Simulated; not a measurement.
**BiTe (100): surface energy and levels**

This session takes BiTe and sets out to cut the (100) surface, relax it and get its surface energy and levels.

Program: an electronic-structure code. Level of theory: DFT PBE, scalar-relativistic, plane waves, PAW. These are calculated values, not measurements.

2 further runs of the same task are left out: 2 set aside as unsound or not needed.

### 1 The starting structure

It takes space group Fm-3m (No. 225, cubic). The conventional cell has a = 6.502 Å, b = 6.502 Å, c = 6.502 Å, α = 90.00°, β = 90.00°, γ = 90.00°. Around Bi (site symmetry m-3m) lie 6 Te at 3.25 Å. Te (site symmetry m-3m) has 6 Bi at 3.25 Å as nearest neighbours.

Coordinates:

```cif
data_structure
_symmetry_space_group_name_H-M 'Fm-3m'
_symmetry_Int_Tables_number 225
_cell_length_a 6.5024
_cell_length_b 6.5024
_cell_length_c 6.5024
_cell_angle_alpha 90.000
_cell_angle_beta 90.000
_cell_angle_gamma 90.000
_cell_volume 274.93
loop_
_atom_site_label
_atom_site_type_symbol
_atom_site_symmetry_multiplicity
_atom_site_Wyckoff_symbol
_atom_site_fract_x
_atom_site_fract_y
_atom_site_fract_z
_atom_site_occupancy
Bi1 Bi 4 b 0.50000 0.00000 0.00000 1
Te1 Te 4 a 0.00000 0.00000 0.00000 1
```

It is the result of an earlier relaxation at this level (volume 34.37 Å³/atom; gap on the mesh: none (metal)).

### 2 The bulk in the cell of the plane

File input.yaml:

```yaml
crystal:
  lattice:
    - [4.5978828785, 0.0, 0.0]
    - [0.0, 4.5978828785, 0.0]
    - [2.2989414393, 2.2989414393, 3.2511941625]
  atoms:
    - { symbol: Bi, position: [0.5, 0.5, 0.0] }
    - { symbol: Te, position: [0.0, 0.0, 0.0] }
basis:
  ecutwfc: 420
kpoints:
  mp_grid: { grid: [8, 8, 11] }
hamiltonian:
  xc: pbe
scf:
  occupations: { method: gaussian, width: 0.1 }
output:
  forces: true
  stress: true
  eigenvalues: true
```

Run with:

```sh
$ dft run input.yaml --threads 4 --pin off --max-ram 10240MiB --backend cpu --events-out ev --progress --plain --runs-dir out
```

What it wrote (excerpt; [...] marks lines left out):

```text
Warning: crystal.symmetry: narrowed to the stabiliser of the k-point mesh — unitary ops 48 → 4; excluded 44 operations that carry a point of the 8×8×11 mesh (shift [0, 0, 0]) off the mesh (the run samples exactly the mesh kpoints.mp_grid names, as under crystal.symmetry.detect: false, and [...]
Warning: RAYON_NUM_THREADS=4 ignored (pool sized by the plan → 4); use --threads N
[...]
Pseudopotentials: kind: paw
Pseudopotential: Bi, paw, valence charge 15, recommended cutoff 420 eV (normal), Bi.paw
Pseudopotential: Te, paw, valence charge 16, recommended cutoff 420 eV (normal), Te.paw
Functional definition: PBE
[...]
Crystal: 2 atoms, lattice volume = 68.732 Å³
Basis set: ecut = 420 eV, 1363 PW (Γ), exchange–correlation on 64×64×64 points (8 copies of the dense FFT grid, shifted against one another)
[...]
SCF iter   6: F=-19376.660944 eV  HF=-19376.660944 eV  |F-HF|=8.04e-10  |Δ(HF+E_count)|=   9.38e-8  Δρ=1.99e-6  dr2=3.61e-9  ethr=3.23e-10  ⟨swp⟩=8.0  Hψ=21570  notcnv=0
[...]
SCF converged after 6 iterations
Free energy (F): -19376.660944 eV
[...]
E sigma→0 (E₀):  -19376.657508 eV
Entropy (-TS):   -0.006871 eV (-3.436 meV/atom)
Fermi energy:    9.588738 eV
[...]
--- Forces (eV/Å), atoms counted from 1 ---
  atom   1  Bi     0.00000000     0.00000000     0.00000000
  atom   2  Te     0.00000000    -0.00000000    -0.00000000
[...]
--- Stress (GPa, compression-positive) ---
       -0.027327       0.001068      -0.012759
        0.001068      -0.027327      -0.012759
       -0.012759      -0.012759      -0.017499
  P = ⅓ Tr σ = -0.0241 GPa (-0.241 kbar)
--- Band table (eV; the first three rows and the last of 201) ---
  k-point 0: bands = ["-27.6574", "-27.6569", "-27.6567", "-27.6564", "-27.6563", "-13.5504", "-13.5479", "-13.5473", "-13.5470", "-13.5453", "-3.8213", "1.4220", "7.0861", "7.0878", "7.0892", "11.7192", "11.7201", "11.7207", "14.3076", "14.3088"]
[...]
```

Run time: 2.9 s. Hardware: 4 threads of Arm Neoverse V2, shared host; peak memory 0.52 GiB.

### 3 Changing settings: xc rpbe, occupations.width 0.05, chi_scale 0.3

input.yaml: that of step 2 with these lines changed.

```diff
@@ -13,8 +13,9 @@
 hamiltonian:
-  xc: pbe
+  xc: rpbe
 scf:
-  occupations: { method: gaussian, width: 0.1 }
+  occupations: { method: gaussian, width: 0.05 }
+  initial_density: { chi_scale: 0.3 }
 output:
   forces: true
+  eigenvalues: true
   stress: true
-  eigenvalues: true
```

Run with:

```sh
$ dft run input.yaml --threads 4 --pin off --max-ram 10240MiB --backend cpu --events-out ev --progress --plain --runs-dir out
```

What it wrote (excerpt; [...] marks lines left out):

```text
Warning: crystal.symmetry: narrowed to the stabiliser of the k-point mesh — unitary ops 48 → 4; excluded 44 operations that carry a point of the 8×8×11 mesh (shift [0, 0, 0]) off the mesh (the run samples exactly the mesh kpoints.mp_grid names, as under crystal.symmetry.detect: false, and [...]
Warning: RAYON_NUM_THREADS=4 ignored (pool sized by the plan → 4); use --threads N
[...]
Pseudopotentials: kind: paw
Pseudopotential: Bi, paw, valence charge 15, recommended cutoff 420 eV (normal), Bi.paw
Pseudopotential: Te, paw, valence charge 16, recommended cutoff 420 eV (normal), Te.paw
[...]
Fermi energy:    9.710186 eV
[...]
--- Forces (eV/Å), atoms counted from 1 ---
  atom   1  Bi     0.00000000     0.00000000     0.00000000
  atom   2  Te     0.00000000     0.00000000     0.00000000
[...]
--- Stress (GPa, compression-positive) ---
        1.234628       0.003307      -0.019005
        0.003307       1.234628      -0.019005
       -0.019005      -0.019005       1.344614
  P = ⅓ Tr σ = 1.2713 GPa (12.713 kbar)
--- Band table (eV; the first three rows and the last of 201) ---
  k-point 0: bands = ["-27.5838", "-27.5836", "-27.5835", "-27.5831", "-27.5829", "-13.5039", "-13.5034", "-13.5030", "-13.5028", "-13.5019", "-3.6979", "1.5613", "7.1871", "7.1875", "7.1884", "11.8456", "11.8456", "11.8461", "14.4294", "14.4308"]
[...]
```

Run time: 3.4 s. Hardware: 4 threads of Arm Neoverse V2, shared host; peak memory 0.51 GiB.

| run | ending | energy change | pressure (GPa) | gap (eV) | force (eV/Å) | cycles | time |
| --- | --- | --- | --- | --- | --- | --- | --- |
| step 2 | converged | - | 0.0 | 0.00 | 0.00 | 6 | 2.9 s |
| variant | converged | not comparable | 1.3 | 0.00 | 0.00 | 8 | 3.4 s |

A change of functional puts the total energy on another scale; the pressure goes from 0.0 to 1.3 GPa. The smearing changed too.

The bulk reference has the slab's in-plane cell, mesh and smearing. Its energy with the smearing taken to zero: -9688.3288 eV/atom.

### 4 The (100) slab

Planes are indexed in the bulk's conventional cell (Fm-3m (No. 225)), a = 6.502 Å, b = 6.502 Å, c = 6.502 Å, α = 90.00°, β = 90.00°, γ = 90.00°.

The slab is a (100) slab, 9.8 Å thick as cut, with 15 Å of vacuum; its outer planes are BiTe (top) and BiTe (bottom).

The slab as cut. Layers, bottom to top:

```
plane  atoms per cell  height over the lowest (Å)
    1            BiTe                        0.00
    2            BiTe                        3.25
    3            BiTe                        6.50
    4            BiTe                        9.75
```

(Continued in part 2 of 4.)
